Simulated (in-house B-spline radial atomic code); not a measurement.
# Hg⁶⁺: excited configurations

Aim: the energies of several excited configurations of Hg⁶⁺ above a reference configuration, each from its own self-consistent run.

Program: in-house B-spline radial atomic code version 1. Level of theory: scalar-relativistic (spin-free one-electron X2C) wB97X, spin-polarised, spherical density, exact exchange averaged over the configuration, Fermi nucleus, basis-set limit. These are calculated values, not measurements, unless marked.

### Step 1. What is computed

* element: mercury (Z = 80)
* charge: +6
* electrons: 74
* configuration: [Xe] 4f14 5d6
* Hamiltonian: scalar-relativistic (X2C)
* nucleus: Fermi, rms radius 5.465 fm

The outer shells:

[Xe] 4f14 5d6
```
[Xe] core
4f [↑↓][↑↓][↑↓][↑↓][↑↓][↑↓][↑↓]
5d [↑↓][↑ ][↑ ][↑ ][↑ ]
```

Where spins are not typed, each open shell is filled with up spins first.

The run's settings:

```ini
Z = 80
electrons = 74.0
configuration = [Xe] 4f14 5d6
hamiltonian = x2c
method = wb97x
spin_polarised = True
nucleus = fermi
rms_radius = 5.4648
mass_number = 202
atomic_mass = 201.970643604
speed_of_light = 137.035999084
exact_exchange = averaged over the configuration
```

From the earlier run of the reference: total energy -19617.706435 hartree. Levels, eight at most:

```csv
orbital,occupation,energy (eV),<r> (bohr)
5s up,1,-212.17,0.8967
5s down,1,-208.60,0.8915
4f up,7,-191.23,0.4813
4f down,7,-190.63,0.4793
5p up,3,-159.48,1.012
5p down,3,-154.77,1.008
5d up,5,-95.568,1.253
5d down,1,-91.858,1.267
```

### Step 2. [Kr] 4d10 4f14 5s2 5p5 5d6 6d1

Changes to the settings of step 1:

```diff
@@ -2,3 +2,3 @@
 electrons = 74.0
-configuration = [Xe] 4f14 5d6
+configuration = [Kr] 4d10 4f14 5s2 5p5 5d6 6d1
 hamiltonian = x2c
```

Run with:

```bash
python run_scf.py task.json out
```

task.json lists these runs, among others, and the program works through them in turn.

From the run's result record (rounded, not every field):

```text
status: converged
iterations: 10
energy [hartree]: {"total": -19613.5569463, "kinetic": 22639.6436182, "nuclear": -49243.4373763, "coulomb": 7365.55456796, "exact_exchange": -68.1121890474, "xc": -307.205567086}
orbitals [hartree, bohr; first row names the columns]:
  - ["name", "occ", "eps", "<r>"]
  - ["1s up", 1.0, -3052.7561, 0.015737]
  - ["1s down", 1.0, -3052.7497, 0.015737]
  - ["2s up", 1.0, -545.07075, 0.069048]
  - ["2s down", 1.0, -545.0464, 0.069047]
  - ["2p up", 3.0, -472.75987, 0.062635]
  - ["2p down", 3.0, -472.73561, 0.062634]
  - ["3s up", 1.0, -132.69723, 0.18006]
  - ["3s down", 1.0, -132.68472, 0.18005]
  - ["3p up", 3.0, -111.63286, 0.18122]
  - ["3p down", 3.0, -111.61798, 0.18121]
  - ["3d up", 5.0, -88.454747, 0.16496]
  - ["3d down", 5.0, -88.433495, 0.16497]
  - ["4s up", 1.0, -32.370782, 0.39909]
  - ["4s down", 1.0, -32.342797, 0.39921]
  - ["4p up", 3.0, -25.399669, 0.42408]
  - ["4p down", 3.0, -25.372765, 0.42419]
  - ["4d up", 5.0, -16.847863, 0.44853]
  - ["4d down", 5.0, -16.816922, 0.44829]
  - ["4f up", 7.0, -7.4682506, 0.48038]
  - ["4f down", 7.0, -7.4319728, 0.47751]
  - ["5s up", 1.0, -8.2032783, 0.8906]
  - ["5s down", 1.0, -7.9830277, 0.88547]
  - ["5p up", 3.0, -6.2394667, 0.99928]
  - ["5p down", 2.0, -6.0006583, 0.99781]
  - ["5d up", 5.0, -3.8304333, 1.221]
  - ["5d down", 1.0, -3.6367433, 1.2374]
  - ["6d up", 1.0, -1.692672, 2.7646]
sum_r [bohr^k]: {"-1": 640.0611, "1": 35.05112, "2": 34.44768}
energy_minus_base [hartree]: 4.14948908
```

Wall time 3.1 s (1 thread, shared host).

energy_minus_base is the energy less that of the reference run.

### Step 3. Run with [Kr] 4d9 4f14 5s2 5p6 5d6 5f1

Changes to the settings of step 2:

```diff
@@ -2,3 +2,3 @@
 electrons = 74.0
-configuration = [Kr] 4d10 4f14 5s2 5p5 5d6 6d1
+configuration = [Kr] 4d9 4f14 5s2 5p6 5d6 5f1
 hamiltonian = x2c
```

Main fields:

```text
status: converged
iterations: 10
energy [hartree]: {"total": -19602.801555, "kinetic": 22629.9379442, "nuclear": -49200.4712089, "coulomb": 7341.97370604, "exact_exchange": -67.7804841808, "xc": -306.461512078}
orbitals [hartree, bohr; first row names the columns]:
  - ["name", "occ", "eps", "<r>"]
  - ["1s up", 1.0, -3053.3128, 0.015737]
  - ["1s down", 1.0, -3053.3125, 0.015737]
  - ["2s up", 1.0, -545.66892, 0.069045]
  - ["2s down", 1.0, -545.61282, 0.069043]
  - ["2p up", 3.0, -473.35821, 0.062632]
  - ["2p down", 3.0, -473.30932, 0.062629]
  - ["3s up", 1.0, -133.16719, 0.18002]
  - ["3s down", 1.0, -133.14117, 0.18]
  - ["3p up", 3.0, -112.10376, 0.18117]
  - ["3p down", 3.0, -112.07441, 0.18115]
  - ["3d up", 5.0, -88.949379, 0.16489]
  - ["3d down", 5.0, -88.898727, 0.16493]
  - ["4s up", 1.0, -32.74462, 0.39814]
  - ["4s down", 1.0, -32.643331, 0.39829]
  - ["4p up", 3.0, -25.751426, 0.42257]
  - ["4p down", 3.0, -25.646459, 0.42278]
  - ["4d up", 5.0, -17.178462, 0.44567]
  - ["4d down", 4.0, -17.090467, 0.44592]
  - ["4f up", 7.0, -7.7672264, 0.47201]
  - ["4f down", 7.0, -7.680421, 0.47105]
  - ["5s up", 1.0, -8.195584, 0.88276]
  - ["5s down", 1.0, -8.0398067, 0.87826]
  - ["5p up", 3.0, -6.200169, 0.99097]
  - ["5p down", 3.0, -6.004055, 0.98736]
  - ["5d up", 5.0, -3.7662959, 1.2145]
  - ["5d down", 1.0, -3.60188, 1.2229]
  - ["5f up", 1.0, -1.7566736, 1.9479]
sum_r [bohr^k]: {"-1": 639.526, "1": 34.52669, "2": 30.76914}
energy_minus_base [hartree]: 14.9048805
```

Wall time 2.7 s (1 thread, shared host).

### Step 4. Configuration [Kr] 4d9 4f14 5s2 5p6 5d6 6f1

Changes to the settings of step 3:

```diff
@@ -2,3 +2,3 @@
 electrons = 74.0
-configuration = [Kr] 4d9 4f14 5s2 5p6 5d6 5f1
+configuration = [Kr] 4d9 4f14 5s2 5p6 5d6 6f1
 hamiltonian = x2c
```

Main fields:

```text
status: converged
iterations: 11
energy [hartree]: {"total": -19602.1186441, "kinetic": 22629.3283607, "nuclear": -49183.1568081, "coulomb": 7325.78355172, "exact_exchange": -67.7564316348, "xc": -306.317316776}
orbitals [hartree, bohr; first row names the columns]:
  - ["name", "occ", "eps", "<r>"]
  - ["1s up", 1.0, -3053.5295, 0.015737]
  - ["1s down", 1.0, -3053.5292, 0.015737]
  - ["2s up", 1.0, -545.88845, 0.069045]
  - ["2s down", 1.0, -545.83184, 0.069043]
  - ["2p up", 3.0, -473.57734, 0.062633]
  - ["2p down", 3.0, -473.52797, 0.062629]
  - ["3s up", 1.0, -133.3907, 0.18002]
  - ["3s down", 1.0, -133.36563, 0.18001]
  - ["3p up", 3.0, -112.32717, 0.18117]
  - ["3p down", 3.0, -112.29879, 0.18115]
  - ["3d up", 5.0, -89.172576, 0.16489]
  - ["3d down", 5.0, -89.122534, 0.16493]
  - ["4s up", 1.0, -32.966639, 0.39813]
  - ["4s down", 1.0, -32.865886, 0.39827]
  - ["4p up", 3.0, -25.973193, 0.42256]
  - ["4p down", 3.0, -25.868626, 0.42276]
  - ["4d up", 5.0, -17.400121, 0.44566]
  - ["4d down", 4.0, -17.312373, 0.4459]
  - ["4f up", 7.0, -7.9888056, 0.47195]
  - ["4f down", 7.0, -7.9028077, 0.47097]
  - ["5s up", 1.0, -8.415367, 0.88194]
  - ["5s down", 1.0, -8.2604551, 0.87795]
  - ["5p up", 3.0, -6.4160526, 0.98843]
  - ["5p down", 3.0, -6.2232783, 0.98589]
  - ["5d up", 5.0, -3.9642162, 1.1998]
  - ["5d down", 1.0, -3.8106857, 1.2118]
  - ["6f up", 1.0, -1.1181157, 3.9093]
sum_r [bohr^k]: {"-1": 639.3095, "1": 36.38876, "2": 43.30508}
energy_minus_base [hartree]: 15.5877913
```

It took 3.4 s on 1 thread, shared host.

### Step 5. [Xe] 4f13 5d6 6p1

Changes to the settings of step 4:

```diff
@@ -2,3 +2,3 @@
 electrons = 74.0
-configuration = [Kr] 4d9 4f14 5s2 5p6 5d6 6f1
+configuration = [Xe] 4f13 5d6 6p1
 hamiltonian = x2c
```

Main fields:

```text
status: converged
iterations: 10
energy [hartree]: {"total": -19612.7578304, "kinetic": 22640.7665943, "nuclear": -49222.3273918, "coulomb": 7343.3518349, "exact_exchange": -67.918981869, "xc": -306.62988586}
orbitals [hartree, bohr; first row names the columns]:
  - ["name", "occ", "eps", "<r>"]
  - ["1s up", 1.0, -3053.0367, 0.015737]
  - ["1s down", 1.0, -3053.0355, 0.015737]
  - ["2s up", 1.0, -545.44241, 0.069053]
  - ["2s down", 1.0, -545.42014, 0.069051]
  - ["2p up", 3.0, -473.12121, 0.062641]
  - ["2p down", 3.0, -473.10126, 0.062639]
  - ["3s up", 1.0, -133.17094, 0.18008]
  - ["3s down", 1.0, -133.12831, 0.18004]
  - ["3p up", 3.0, -112.10504, 0.18124]
  - ["3p down", 3.0, -112.05923, 0.1812]
  - ["3d up", 5.0, -88.919142, 0.165]
  - ["3d down", 5.0, -88.871437, 0.16496]
  - ["4s up", 1.0, -32.758394, 0.39816]
  - ["4s down", 1.0, -32.680813, 0.39832]
  - ["4p up", 3.0, -25.764016, 0.42265]
  - ["4p down", 3.0, -25.688509, 0.42281]
  - ["4d up", 5.0, -17.190389, 0.4459]
  - ["4d down", 5.0, -17.105832, 0.4461]
  - ["5s up", 1.0, -8.2413147, 0.88242]
  - ["5s down", 1.0, -8.0806603, 0.87896]
  - ["5p up", 3.0, -6.2439217, 0.98998]
  - ["5p down", 3.0, -6.0481521, 0.98777]
  - ["4f up", 7.0, -7.8005742, 0.47209]
  - ["4f down", 6.0, -7.7226874, 0.47109]
  - ["5d up", 5.0, -3.8016686, 1.2129]
  - ["5d down", 1.0, -3.6464524, 1.2201]
  - ["6p up", 1.0, -2.3449489, 2.1601]
sum_r [bohr^k]: {"-1": 639.798, "1": 34.70591, "2": 31.52299}
energy_minus_base [hartree]: 4.94860502
```

Wall time 3 s (1 thread, shared host).

### Step 6. Run with [Kr] 4d9 4f14 5s2 5p6 5d6 6s1

Changes to the settings of step 5:

```diff
@@ -2,3 +2,3 @@
 electrons = 74.0
-configuration = [Xe] 4f13 5d6 6p1
+configuration = [Kr] 4d9 4f14 5s2 5p6 5d6 6s1
 hamiltonian = x2c
```

Main fields:

```text
status: converged
iterations: 11
energy [hartree]: {"total": -19603.9169763, "kinetic": 22631.7978186, "nuclear": -49204.1568972, "coulomb": 7342.83189441, "exact_exchange": -67.9265836235, "xc": -306.463208399}
orbitals [hartree, bohr; first row names the columns]:
  - ["name", "occ", "eps", "<r>"]
  - ["1s up", 1.0, -3053.2826, 0.015737]
  - ["1s down", 1.0, -3053.2792, 0.015737]
  - ["2s up", 1.0, -545.6518, 0.069045]
  - ["2s down", 1.0, -545.59374, 0.069043]
  - ["2p up", 3.0, -473.33961, 0.062633]
  - ["2p down", 3.0, -473.28941, 0.06263]
  - ["3s up", 1.0, -133.15923, 0.18002]
  - ["3s down", 1.0, -133.13292, 0.18001]
  - ["3p up", 3.0, -112.09488, 0.18117]
  - ["3p down", 3.0, -112.06606, 0.18115]
  - ["3d up", 5.0, -88.939898, 0.16489]
  - ["3d down", 5.0, -88.889726, 0.16493]
  - ["4s up", 1.0, -32.736988, 0.39813]
  - ["4s down", 1.0, -32.633712, 0.39828]
  - ["4p up", 3.0, -25.742687, 0.4226]
  - ["4p down", 3.0, -25.636475, 0.42277]
  - ["4d up", 5.0, -17.169856, 0.44573]
  - ["4d down", 4.0, -17.080497, 0.44592]
  - ["4f up", 7.0, -7.7592353, 0.47212]
  - ["4f down", 7.0, -7.6718536, 0.47109]
  - ["5s up", 1.0, -8.1959081, 0.88177]
  - ["5s down", 1.0, -8.0362981, 0.87855]
  - ["5p up", 3.0, -6.1967169, 0.99147]
  - ["5p down", 3.0, -6.0020378, 0.98757]
  - ["5d up", 5.0, -3.7587457, 1.215]
  - ["5d down", 1.0, -3.6006772, 1.2233]
  - ["6s up", 1.0, -2.8723133, 1.8748]
sum_r [bohr^k]: {"-1": 639.576, "1": 34.45915, "2": 30.32111}
energy_minus_base [hartree]: 13.7894591
```

It took 3.2 s on 1 thread, shared host.

### Step 7. [Kr] 4d10 4f14 5s2 5p5 5d7

Changes to the settings of step 6:

```diff
@@ -2,3 +2,3 @@
 electrons = 74.0
-configuration = [Kr] 4d9 4f14 5s2 5p6 5d6 6s1
+configuration = [Kr] 4d10 4f14 5s2 5p5 5d7
 hamiltonian = x2c
```

Main fields:

```text
status: converged
iterations: 10
energy [hartree]: {"total": -19615.3974303, "kinetic": 22641.3403779, "nuclear": -49270.3596013, "coulomb": 7389.39781071, "exact_exchange": -68.2306430489, "xc": -307.54537445}
orbitals [hartree, bohr; first row names the columns]:
  - ["name", "occ", "eps", "<r>"]
  - ["1s up", 1.0, -3052.4171, 0.015737]
  - ["1s down", 1.0, -3052.4108, 0.015737]
  - ["2s up", 1.0, -544.7262, 0.069048]
  - ["2s down", 1.0, -544.70844, 0.069047]
  - ["2p up", 3.0, -472.41555, 0.062635]
  - ["2p down", 3.0, -472.39709, 0.062634]
  - ["3s up", 1.0, -132.36151, 0.18006]
  - ["3s down", 1.0, -132.35163, 0.18005]
  - ["3p up", 3.0, -111.29696, 0.18122]
  - ["3p down", 3.0, -111.28509, 0.18121]
  - ["3d up", 5.0, -88.116673, 0.16497]
  - ["3d down", 5.0, -88.100783, 0.16497]
  - ["4s up", 1.0, -32.038403, 0.39913]
  - ["4s down", 1.0, -32.016738, 0.39922]
  - ["4p up", 3.0, -25.067969, 0.42412]
  - ["4p down", 3.0, -25.046997, 0.42423]
  - ["4d up", 5.0, -16.516037, 0.44859]
  - ["4d down", 5.0, -16.492756, 0.44841]
  - ["4f up", 7.0, -7.1377932, 0.48073]
  - ["4f down", 7.0, -7.1101467, 0.47846]
  - ["5s up", 1.0, -7.8832507, 0.89381]
  - ["5s down", 1.0, -7.7081419, 0.88956]
  - ["5p up", 3.0, -5.9335591, 1.0066]
  - ["5p down", 2.0, -5.749032, 1.0055]
  - ["5d up", 5.0, -3.5619187, 1.2424]
  - ["5d down", 2.0, -3.4130383, 1.2623]
sum_r [bohr^k]: {"-1": 640.3973, "1": 33.7362, "2": 28.2713}
energy_minus_base [hartree]: 2.30900514
```

Run time: 2.5 s. Hardware: 1 thread, shared host.

### Step 8. The excitation energies

| net move | configuration | 2|M_S|+1 | energy above the reference (eV) | largest <r> (bohr) |
| --- | --- | --- | --- | --- |
| 5p → 5d | [Kr] 4d10 4f14 5s2 5p5 5d7 | 5 | 62.831 | 1.26 |
| 5p → 6d | [Kr] 4d10 4f14 5s2 5p5 5d6 6d1 | 7 | 112.91 | 2.76 |
| 4f → 6p | [Xe] 4f13 5d6 6p1 | 7 | 134.66 | 2.16 |
| 4d → 6s | [Kr] 4d9 4f14 5s2 5p6 5d6 6s1 | 7 | 375.23 | 1.87 |
| 4d → 5f | [Kr] 4d9 4f14 5s2 5p6 5d6 5f1 | 7 | 405.58 | 1.95 |
| 4d → 6f | [Kr] 4d9 4f14 5s2 5p6 5d6 6f1 | 7 | 424.17 | 3.91 |

The lowest of them is 5p → 5d at 62.831 eV and the highest 4d → 6f at 424.17 eV. 3 of them lie more than 60 % above minus the reference's highest level (91.858 eV), in the range where a state can decay by emitting an electron. Two partly filled shells share a symmetry and can mix in the average, which may lower the energy, for: 4d → 6s; 4d → 5f; 4d → 6f. The reference has 2|M_S|+1 = 5; 5 of the configurations differ from it in spin. These are spherical averages at the typed spins, not spectroscopic levels.
